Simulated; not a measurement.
**BaSF: one candidate structure**

Where does BaSF go from the start given, LaAlGe type (I4_1md, No. 109)?

Computed with an electronic-structure code (DFT PBE, scalar-relativistic, plane waves, PAW, unless a step's input says otherwise).

1 further run of the same task is left out (set aside as unsound or not needed).

## 1. The structure to begin with

It takes space group I4_1md (No. 109, tetragonal). The conventional cell has a = 4.338 Å, b = 4.338 Å, c = 14.836 Å, α = 90.00°, β = 90.00°, γ = 90.00°. Ba (site symmetry 2mm) has 3 F at 2.47 to 2.50 Å and 6 S at 3.30 Å as nearest neighbours. Around S (site symmetry 2mm) lie 6 F at 3.28 to 3.31 Å and 6 Ba at 3.30 Å. F (site symmetry 2mm) is surrounded by 3 Ba at 2.47 to 2.50 Å.

Coordinates:

```
CELL_PARAMETERS angstrom
-2.16923 2.16923 7.41821
2.16923 -2.16923 7.41821
2.16923 2.16923 -7.41821
ATOMIC_POSITIONS crystal
Ba 0.33230 0.33230 0.00000
Ba 0.08230 0.58230 0.50000
S 0.75000 0.75000 0.00000
S 0.50000 0.00000 0.50000
F 0.16600 0.16600 0.00000
F 0.91600 0.41600 0.50000
```

## 2. Probe: one point at the start

The input, input.yaml:

```yaml
crystal:
  lattice:
    - [-2.1692320768, 2.1692320768, 7.4182133844]
    - [2.1692320768, -2.1692320768, 7.4182133844]
    - [2.1692320768, 2.1692320768, -7.4182133844]
  atoms:
    - { symbol: Ba, position: [0.3323, 0.3323, 0.0] }
    - { symbol: Ba, position: [0.0823, 0.5823, 0.5] }
    - { symbol: S, position: [0.75, 0.75, 0.0] }
    - { symbol: S, position: [0.5, 0.0, 0.5] }
    - { symbol: F, position: [0.166, 0.166, 0.0] }
    - { symbol: F, position: [0.916, 0.416, 0.5] }
basis:
  ecutwfc: 420
kpoints:
  mp_grid: { grid: [6, 6, 6] }
hamiltonian:
  xc: pbe
scf:
  occupations: { method: gaussian, width: 0.1 }
  lower_state_search: "off"
output:
  forces: true
  stress: true
  eigenvalues: true
```

On the command line:

```console
$ dft run input.yaml --threads 1 --pin off --max-ram 2560MiB --backend cpu --events-out ev --progress --plain --runs-dir out
```

Output, cut to the lines that bear on the results:

```text
Warning: RAYON_NUM_THREADS=1 ignored (pool sized by the plan → 1); use --threads N
[...]
Pseudopotentials: kind: paw
Pseudopotential: Ba, paw, valence charge 10, recommended cutoff 420 eV (normal), Ba.paw
Pseudopotential: S, paw, valence charge 6, recommended cutoff 420 eV (normal), S.paw
Pseudopotential: F, paw, valence charge 7, recommended cutoff 420 eV (normal), F.paw
Functional definition: PBE
[...]
Crystal: 6 atoms, lattice volume = 139.628 Å³
Basis set: ecut = 420 eV, 2737 PW (Γ), FFT grids on a1+a3, a2+a3, a3, exchange–correlation on 60×60×108 points (8 copies of the dense FFT grid, shifted against one another)
Bands: 29, of which v1, the nominal top of the filled ones, is band 23 counted from 1 (22 counted from 0)
Symmetry: 8 space group operations
Space group: I41md (ITA 109), of the structure as read, at distance tolerance 5.2e-5 Å
k-points: 30 of 216 (time reversal used)
[...]
SCF iter   1: F=—  HF=-15326.958147 eV  |F-HF|=—  |Δ(HF+E_count)|=         —  Δρ=3.16e-3  dr2=9.18e-3  ethr=1.77e-3  ⟨swp⟩=7.9  Hψ=4830  notcnv=0  defer=17
[...]
SCF iter   7: F=-15326.958350 eV  HF=-15326.958350 eV  |F-HF|=1.18e-8  |Δ(HF+E_count)|=   3.81e-7  Δρ=2.76e-6  dr2=1.88e-8  ethr=2.17e-10  ⟨swp⟩=9.6  Hψ=4333  notcnv=0
[...]
SCF converged after 7 iterations
Free energy (F): -15326.958350 eV
[...]
E sigma→0 (E₀):  -15326.930442 eV
Entropy (-TS):   -0.055816 eV (-9.303 meV/atom)
Fermi energy:    5.201693 eV
[...]
--- Forces (eV/Å), atoms counted from 1 ---
  atom   1  Ba     0.00000000    -0.00000000     0.10090620
  atom   2  Ba     0.00000000     0.00000000     0.10090620
  atom   3  S      0.00000000    -0.00000000     0.01137181
  atom   4  S      0.00000000    -0.00000000     0.01137181
  atom   5  F     -0.00000000     0.00000000    -0.11231119
  atom   6  F     -0.00000000     0.00000000    -0.11231119
[...]
--- Stress (GPa, compression-positive) ---
        4.243014       0.000000       0.000000
        0.000000       4.243014       0.000000
        0.000000       0.000000       4.361698
  P = ⅓ Tr σ = 4.2826 GPa (42.826 kbar)
--- Band table (eV; the first three rows and the last of 30) ---
[...]
```

It took 10 s on 1 thread of Intel Xeon at 2.70GHz, shared host; peak memory 0.41 GiB.

Read-out: pressure 4.3 GPa, largest force 0.11 eV/Å, gap on this mesh none (metal). With stress or forces this large, a rough relaxation on a coarse mesh goes ahead of the careful one.

## 3. Coarse relaxation

input.yaml: that of step 2 with these lines changed.

```diff
@@ -8,4 +8,4 @@
     - { symbol: Ba, position: [0.0823, 0.5823, 0.5] }
-    - { symbol: S, position: [0.75, 0.75, 0.0] }
-    - { symbol: S, position: [0.5, 0.0, 0.5] }
+    - { symbol: S, position: [0.75, 0.75, 0.0], spin: 0.9 }
+    - { symbol: S, position: [0.5, 0.0, 0.5], spin: 0.9 }
     - { symbol: F, position: [0.166, 0.166, 0.0] }
@@ -25 +25,9 @@
   eigenvalues: true
+  populations: true
+magnetization:
+  spin_polarized: true
+relax:
+  adjacent_minimum: "off"
+  f_tol: 0.04
+  max_steps: 70
+  cell: { stress_tol: 0.4 }
```

On the command line:

```console
$ dft run input.yaml --threads 1 --pin off --max-ram 2560MiB --backend cpu --events-out ev --progress --plain --runs-dir out
```

Output:

```text
Warning: RAYON_NUM_THREADS=1 ignored (pool sized by the plan → 1); use --threads N
basis.fft_grid_basis auto: the FFT boxes are laid along the combinations [[1, 0, 1], [0, 1, 1], [0, 0, 1]] of the cell's own vectors, 4.338, 4.338 and 8.028 Å long. The dense box has 30×30×54 points. Along the cell's own vectors, as sized, it would have 54×54×54, 3.24 times as many. Of the 8 symmetry operations that the crystal satisfies within crystal.symmetry.tolerance (time reversal apart; of a slab, those that keep its plane) the dense box along the cell's own vectors carries 8, and the one as laid loses 6 of those. basis.fft_grid_basis: typed keeps the cell's own vectors: state it where this run's energies or levels are differenced outside the engine with another run's, or held beside a run that keeps those vectors.
Engine: dft, x86_64-unknown-linux-gnu
[... 5 set-up lines as earlier in the session ...]
  parameter kappa = 0.804
  parameter beta = 0.06672455060314922
  exchange = pbe_x(kappa = kappa, mu = beta*pi^2/3)
  correlation = pbe_c(beta = beta)
Crystal: 6 atoms, lattice volume = 139.628 Å³
Basis set: ecut = 420 eV, 2737 PW (Γ), FFT grids on a1+a3, a2+a3, a3, exchange–correlation on 60×60×108 points (8 copies of the dense FFT grid, shifted against one another)
Bands: 30, of which v1, the nominal top of the filled ones, is band 23 counted from 1 (22 counted from 0)
[... 2 set-up lines as earlier in the session ...]
Magnetic group: BNS 109.239 (UNI 899), of the structure as read, at distance tolerance 5.2e-5 Å
k-points: 30 of 216 (time reversal used)
Non-local potential: Ba, projectors of the file, l = 0: 3, l = 1: 2, l = 2: 2, l = 3: 2
Non-local potential: S, projectors of the file, l = 0: 2, l = 1: 2, l = 2: 2
Non-local potential: F, projectors of the file, l = 0: 2, l = 1: 2, l = 2: 1
PAW form: soft (Blöchl's): semilocal exchange-correlation on the pseudo side does not see the compensation charge
PAW one-centre angular grid: Ba, 194 points (default); XC on 64 Gauss nodes
PAW one-centre angular grid: S, 110 points (default); XC on 64 Gauss nodes
PAW one-centre angular grid: F, 110 points (default); XC on 64 Gauss nodes
Initial density: superposition of atomic densities (chi_scale 0.1, normalization cell, long waves kept (reshape's long-wave potential 0.00 eV rms))
Starting moments: Σ|m| = 1.8 μB on 2 of 6 sites
Initial wavefunctions: pseudopotential atomic-orbital guess
Functional: x = pbe(κ = 0.804, μ = 0.2195149727645171), c = pbe(β = 0.06672455060314922)
SCF iter   1: F=—  HF=-15341.642508 eV  |F-HF|=—  |Δ(HF+E_count)|=         —  Δρ=1.31e-1 (↑1.22e-1 ↓1.31e-1)  dr2=9.40e1  dr2_m=2.59e-1  M=0.232 μB ∫|m|=0.420 μB  β_m=0.30  ethr=3.10e-3  ⟨swp⟩=9.8  Hψ=11303  notcnv=0
preconditioner: auto → Kerker (q_TF=auto, 2.267 Å⁻¹)  [metal: Δε(μ)=0.022 eV  Ē_g=11.366 eV  σ=0.100 eV  W_gap=0.12  n_scr=32 (ndim 8)  ℏωp=20.4 eV  f_vac=0.000  D(μ)=6.52/eV (n_scr^D=54)]
spin=Collinear: Kerker preconditioning applied to the charge; magnetization (m = ρ↑ − ρ↓) channel mixes plain (no charge-response kernel on spin).
SCF iter   2: F=—  HF=-15327.878115 eV  |F-HF|=—  |Δ(HF+E_count)|=    1.38e1  Δρ=2.22e-2 (↑2.09e-2 ↓2.22e-2)  dr2=2.63e0  dr2_m=5.98e-2  M=1.820 μB ∫|m|=1.834 μB  β_m=1.00  ethr=3.10e-3  ⟨swp⟩=4.5  Hψ=5129  notcnv=0  defer=102
SCF iter   3: F=—  HF=-15327.745245 eV  |F-HF|=—  |Δ(HF+E_count)|=   1.33e-1  Δρ=1.63e-2 (↑1.44e-2 ↓1.63e-2)  dr2=1.87e0  dr2_m=1.55e-2  M=1.999 μB ∫|m|=2.027 μB  β_m=1.00  ethr=3.10e-3  ⟨swp⟩=2.5  Hψ=2403  notcnv=0  defer=107
SCF iter   4: F=—  HF=-15327.141324 eV  |F-HF|=—  |Δ(HF+E_count)|=   6.04e-1  Δρ=1.06e-2 (↑1.04e-2 ↓1.06e-2)  dr2=3.24e-1  dr2_m=7.99e-4  M=1.999 μB ∫|m|=2.024 μB  β_m=0.30  ethr=3.10e-3  ⟨swp⟩=5.2  Hψ=3951  notcnv=0  defer=107
Mixer restart at iter 4: flushing history
spin-set hold released at iteration 4 (site moments contracting): the magnetisation degrees of freedom join the quasi-Newton model from the next iteration; the mixer history was flushed
SCF iter   5: F=—  HF=-15327.120415 eV  |F-HF|=—  |Δ(HF+E_count)|=   2.09e-2  Δρ=5.64e-3 (↑5.64e-3 ↓5.35e-3)  dr2=1.07e-1  dr2_m=9.73e-4  M=1.999 μB ∫|m|=2.025 μB  β_m=0.45  ethr=7.05e-4  ⟨swp⟩=2.1  Hψ=3085  notcnv=0  defer=107
SCF iter   6: F=—  HF=-15327.134641 eV  |F-HF|=—  |Δ(HF+E_count)|=   1.42e-2  Δρ=2.43e-3 (↑2.40e-3 ↓2.43e-3)  dr2=3.57e-2  dr2_m=2.32e-4  M=2.000 μB ∫|m|=2.026 μB  β_m=0.64  ethr=2.33e-4  ⟨swp⟩=1.9  Hψ=2018  notcnv=0  defer=107
SCF iter   7: F=—  HF=-15327.142405 eV  |F-HF|=—  |Δ(HF+E_count)|=   7.76e-3  Δρ=7.06e-4 (↑7.06e-4 ↓6.97e-4)  dr2=7.09e-3  dr2_m=1.77e-5  M=2.000 μB ∫|m|=2.026 μB  β_m=0.82  ethr=7.76e-5  ⟨swp⟩=1.9  Hψ=2189  notcnv=0  defer=107
SCF iter   8: F=—  HF=-15327.145076 eV  |F-HF|=—  |Δ(HF+E_count)|=   2.67e-3  Δρ=3.28e-4 (↑2.15e-4 ↓3.28e-4)  dr2=3.13e-4  dr2_m=3.54e-5  M=2.000 μB ∫|m|=2.025 μB  β_m=0.85  ethr=1.54e-5  ⟨swp⟩=2.5  Hψ=2886  notcnv=0  defer=107
SCF iter   9: F=—  HF=-15327.145328 eV  |F-HF|=—  |Δ(HF+E_count)|=   2.52e-4  Δρ=2.40e-4 (↑7.41e-5 ↓2.40e-4)  dr2=9.95e-5  dr2_m=2.05e-5  M=2.000 μB ∫|m|=2.025 μB  β_m=0.93  ethr=6.80e-7  ⟨swp⟩=2.0  Hψ=2829  notcnv=0  defer=107
SCF iter  10: F=—  HF=-15327.145425 eV  |F-HF|=—  |Δ(HF+E_count)|=   9.71e-5  Δρ=9.01e-5 (↑3.56e-5 ↓9.01e-5)  dr2=3.04e-5  dr2_m=2.48e-6  M=2.000 μB ∫|m|=2.024 μB  β_m=0.96  ethr=2.16e-7  ⟨swp⟩=2.0  Hψ=2937  notcnv=0  defer=110
SCF iter  11: F=—  HF=-15327.145424 eV  |F-HF|=—  |Δ(HF+E_count)|=   1.70e-6  Δρ=1.95e-5 (↑1.44e-5 ↓1.95e-5)  dr2=2.30e-6  dr2_m=7.07e-8  M=2.000 μB ∫|m|=2.024 μB  β_m=0.98  ethr=6.61e-8  ⟨swp⟩=2.3  Hψ=2847  notcnv=0  defer=110
SCF iter  12: F=—  HF=-15327.145425 eV  |F-HF|=—  |Δ(HF+E_count)|=   1.32e-6  Δρ=1.62e-5 (↑4.78e-6 ↓1.62e-5)  dr2=3.66e-7  dr2_m=8.59e-8  M=2.000 μB ∫|m|=2.024 μB  β_m=0.99  ethr=5.00e-9  ⟨swp⟩=2.0  Hψ=2816  notcnv=0  defer=110
iter 13 did not close the SCF: its close was put off for a magnetic moment that had not settled (scf_convergence_deferred on its scf_iter line)
SCF iter  13: F=-15327.145425 eV  HF=-15327.145425 eV  |F-HF|=2.63e-8  |Δ(HF+E_count)|=   5.48e-7  Δρ=3.25e-6 (↑1.61e-6 ↓3.25e-6)  dr2=2.24e-8  dr2_m=3.10e-9  M=2.000 μB ∫|m|=2.024 μB  β_m=1.00  ethr=2.17e-10  ⟨swp⟩=13.6  Hψ=11107  notcnv=0
iter 14 did not close the SCF: its close was put off until two iterations running show no level that it waits for move by more than its bar (scf_convergence_deferred on its scf_iter line)
SCF iter  14: F=-15327.145425 eV  HF=-15327.145425 eV  |F-HF|=7.40e-10  |Δ(HF+E_count)|=   3.72e-8  Δρ=5.11e-7 (↑5.11e-7 ↓4.54e-7)  dr2=1.31e-9  dr2_m=1.06e-11  M=2.000 μB ∫|m|=2.024 μB  β_m=1.00  ethr=4.87e-11  ⟨swp⟩=2.0  Hψ=5342  notcnv=0
SCF iter  15: F=-15327.145425 eV  HF=-15327.145425 eV  |F-HF|=6.00e-11  |Δ(HF+E_count)|=   1.23e-9  Δρ=2.96e-7 (↑2.07e-7 ↓2.96e-7)  dr2=2.26e-10  dr2_m=9.69e-12  M=2.000 μB ∫|m|=2.024 μB  ethr=2.85e-12  ⟨swp⟩=1.0  Hψ=4980  notcnv=0
SCF 1 converged in 15 iterations: F = -15327.145425 eV  dr2 = 2.26e-10
relax step   1: F+E_penalty+E_count = -15327.14542541 eV  Δ(F+E_penalty+E_count) = +0.000e0 eV  max|allowed force component| = 1.644e-1 eV/Å  Δτ_max = 0.0000 Å  P = +4.897 GPa  Ω = 139.628 Å³  (15 SCF iters, dr2 threshold 1.00e-7 eV, accepted)
[... from here on, the SCF cycles and remarks between the steps are left out ...]
relax step   2: F+E_penalty+E_count = -15327.31981349 eV  Δ(F+E_penalty+E_count) = -1.744e-1 eV  max|allowed force component| = 7.331e-2 eV/Å  Δτ_max = 0.0206 Å  P = -1.321 GPa  Ω = 158.728 Å³  energy of the carried Pulay correction = -1.859e-2 eV  (11 SCF iters, dr2 threshold 6.00e-7 eV, accepted)
relax step   3: F+E_penalty+E_count = -15327.35190110 eV  Δ(F+E_penalty+E_count) = -3.209e-2 eV  max|allowed force component| = 4.313e-2 eV/Å  Δτ_max = 0.0099 Å  P = -0.198 GPa  Ω = 154.891 Å³  energy of the carried Pulay correction = -1.504e-2 eV  (9 SCF iters, dr2 threshold 6.00e-7 eV, accepted)
relax step   4: F+E_penalty+E_count = -15327.35602602 eV  Δ(F+E_penalty+E_count) = -4.125e-3 eV  max|allowed force component| = 1.008e-2 eV/Å  Δτ_max = 0.0162 Å  P = -0.050 GPa  Ω = 154.900 Å³  energy of the carried Pulay correction = -1.505e-2 eV  (8 SCF iters, dr2 threshold 6.00e-7 eV, accepted)
relax step   5: F+E_penalty+E_count = -15327.39030861 eV  Δ(F+E_penalty+E_count) = -3.428e-2 eV  max|allowed force component| = 1.014e-2 eV/Å  Δτ_max = 0.0000 Å  P = +0.341 GPa  Ω = 154.900 Å³  stress off target by 4.02e-1 GPa  SCF on the basis re-selected at this cell (its energy is not comparable with the rows above)  (6 SCF iters)
relax step   6: F+E_penalty+E_count = -15327.39125253 eV  Δ(F+E_penalty+E_count) = -9.439e-4 eV  max|allowed force component| = 4.751e-3 eV/Å  Δτ_max = 0.0071 Å  P = +0.047 GPa  Ω = 156.384 Å³  energy of the carried Pulay correction = -1.467e-3 eV  (7 SCF iters, dr2 threshold 4.04e-7 eV, accepted)
relax step   7: F+E_penalty+E_count = -15327.39268995 eV  Δ(F+E_penalty+E_count) = -1.437e-3 eV  max|allowed force component| = 4.664e-3 eV/Å  Δτ_max = 0.0000 Å  P = +0.052 GPa  Ω = 156.384 Å³  stress off target by 7.06e-2 GPa  SCF on the basis re-selected at this cell (its energy is not comparable with the rows above)  (5 SCF iters)
basis re-selected at this cell: Δ(F+E_penalty+E_count) = -1.437e-3 eV, ΔP = +0.006 GPa vs the last step (what re-selecting the basis moved, of the pressure what is left beyond the Pulay correction that the steps carried, after the strain that the cell walked since its last selection, with what the two solves' SCF thresholds leave and, on support functions, any second-order correction that the steps lacked; it is no measure of the basis error at this ecutwfc). This SCF's stress stands 7.06e-2 GPa from its target on what of the cell is left free (relax.cell.stress_tol is 4.00e-1 GPa) and its largest allowed force component is 4.66e-3 eV/Å (relax.f_tol is 4.00e-2 eV/Å): within both
SCF converged after 5 iterations
Magnetization: 2.0000 μB (24.0000 up, 22.0000 down)
Absolute magnetization: 2.0341 μB (∫|ρ↑−ρ↓|, with the PAW one-centre terms)
Spin contamination: 0.0063 ħ² per cell (⟨S²⟩ above its minimum at these occupations)
Per-site moments (μB) at R_I (Å): [(0.008661966494946454, 1.051472929002175), (0.008661966494946473, 1.051472929002176), (0.836389678776063, 1.3715942997113826), (0.8363896787760633, 1.371594299711383), (0.036760801686865116, 1.051472929002175), (0.03676080168686505, 1.051472929002176)]
Free energy (F): -15327.392690 eV
Harris-Foulkes:  -15327.392690 eV  (|F-HF|=2.33e-10)
Internal energy: -15327.366758 eV  (E = F + TS)
E sigma→0 (E₀):  -15327.379724 eV
Entropy (-TS):   -0.025932 eV (-4.322 meV/atom)
Fermi energy:    4.503116 eV
--- Per-component energies (eV) ---
  E_band       = -192.226103
  E_kinetic    = 961.864001
  E_local      = -2289.370691  (includes V_loc(G=0)·N_el)
  E_nonlocal   = 317.499144
  E_hartree    = 840.578123
  E_xc         = -690.134580
  E_vxc        = -650.469740  (∫ρ·V_xc dr)
  E_paw        = -12052.616187  (= ΣΔE_a)
  E_vpaw       = -212.908761  (= ΣTr[D̂ρ^β])
  E_aug_tail   = 0.004115  (compensation charges beyond the density's cutoff)
  E_ewald      = -2415.190682
  E_smearing   = -0.025932  (= −TS)
  E_closure    = -0.000000  (closes the sum)
  Σ components = -15327.392690   (vs F -15327.392690, Δ=0.00e0)
--- Forces (eV/Å), atoms counted from 1 ---
  atom   1  Ba     0.00000000     0.00000000    -0.00147881
  atom   2  Ba    -0.00000000    -0.00000000    -0.00147881
  atom   3  S      0.00000000    -0.00000000    -0.00318990
  atom   4  S     -0.00000000    -0.00000000    -0.00318990
  atom   5  F      0.00000000    -0.00000000     0.00466156
  atom   6  F      0.00000000     0.00000000     0.00466156
  max |Σ_I F_I| component: 1.43e-5 eV/Å
--- Stress (GPa, compression-positive) ---
        0.070649       0.000000       0.000000
        0.000000       0.070649      -0.000000
        0.000000      -0.000000       0.015784
  P = ⅓ Tr σ = 0.0524 GPa (0.524 kbar)
--- Band table (eV; the first three rows and the last of 60) ---
  k-point 0 ↑: bands = ["-21.0649", "-20.9286", "-16.9501", "-16.7044", "-6.9871", "-6.5275", "-6.2539", "-6.2539", "-6.1717", "-6.1717", "-6.0421", "-5.3856", "1.1773", "1.4809", "1.5076", "1.5076", "1.8661", "1.8661", "2.9056", "3.4917", "3.4917", "4.0805", "4.0805", "4.2499", "8.7347", "9.0504", "9.9854", "10.4615", "10.6135", "10.9029"]
[... 3 lines left out ...]
--- Relaxed structure (5 steps of the walk, 5 accepted, 2 SCFs on fresh bases) ---
  F+E_penalty+E_count = -15327.39268995 eV   max|allowed force component| = 4.664e-3 eV/Å   (the final SCF, on the basis selected at the relaxed cell)
  cell:  # Å, volume = 156.3839 Å³
    - [-2.2927263606265837, 2.2927263606265837, 7.437512223770999]
    - [2.2927263606265837, -2.2927263606265837, 7.437512223770999]
    - [2.2927263606265837, 2.2927263606265837, -7.437512223770999]
  atoms:
    - { symbol: Ba, position: [0.335921869235227, 0.335921869235227, 8.108066161685796e-18] }
    - { symbol: Ba, position: [0.08592186923522704, 0.585921869235227, 0.5] }
    - { symbol: S, position: [0.7478190240862639, 0.7478190240862639, 1.1243714539178365e-17] }
    - { symbol: S, position: [0.497819024086264, -0.002180975913736006, 0.5] }
    - { symbol: F, position: [0.164559106678509, 0.164559106678509, 1.8357195961919777e-18] }
    - { symbol: F, position: [0.9145591066785088, 0.41455910667850887, 0.5] }
--- Löwdin populations: 6 sites ---
  site symbol       q [e]    m [muB]
     0     Ba      8.3082    -0.0026
     1     Ba      8.3082    -0.0026
     2      S      6.6785     0.9748
     3      S      6.6785     0.9748
     4      F      7.7742     0.0321
     5      F      7.7742     0.0321
  spilling = 0.010397 (of n_electrons = 46.000000)
```

Wall time 3.4 min (1 thread of Intel Xeon at 2.70GHz, shared host); peak memory 0.55 GiB.

The steps of the relaxation:

| step | energy from step 1 (eV/cell) | largest force component (eV/Å) | pressure (GPa) | volume (Å³) |
| --- | --- | --- | --- | --- |
| 1 | 0.0000 | 0.1644 | 4.90 | 139.63 |
| 2 | -0.1744 | 0.0733 | -1.32 | 158.73 |
| 3 | -0.2065 | 0.0431 | -0.20 | 154.89 |
| 4 | -0.2106 | 0.0101 | -0.05 | 154.90 |
| 5 | -0.2449 | 0.0101 | 0.34 | 154.90 |
| 6 | -0.2458 | 0.0048 | 0.05 | 156.38 |
| 7 | -0.2473 | 0.0047 | 0.05 | 156.38 |

Step 1 is the start. Steps 5, 7 each repeat the geometry before them on a plane-wave basis chosen anew, so the energy can jump there without any move.

Lengths and angles in the start's conventional setting:

|  | before | after | change |
| --- | --- | --- | --- |
| a (Å) | 4.338 | 4.585 | +5.7 % |
| b (Å) | 4.338 | 4.585 | +5.7 % |
| c (Å) | 14.836 | 14.875 | +0.3 % |
| volume (Å³/atom) | 23.27 | 26.06 | +12.0 % |
| shortest distance (Å) | 2.467 | 2.549 | +3.3 % |
| space group (0.01 Å) | I4_1md | I4_1md | same |

The run keeps the 8 symmetry operations of the start, so it could not have lowered the symmetry.

Per atom:

```csv
atom,moment in the atom's sphere (μB),Löwdin electrons
Ba1,0.01,8.31
Ba2,0.01,8.31
S3,0.84,6.68
S4,0.84,6.68
F5,0.04,7.77
F6,0.04,7.77
```

The Löwdin counts miss 0.48 of the 46 electrons, which the atomic orbitals do not span, so they are no charges.

(Part 1 of 2 ends here.)
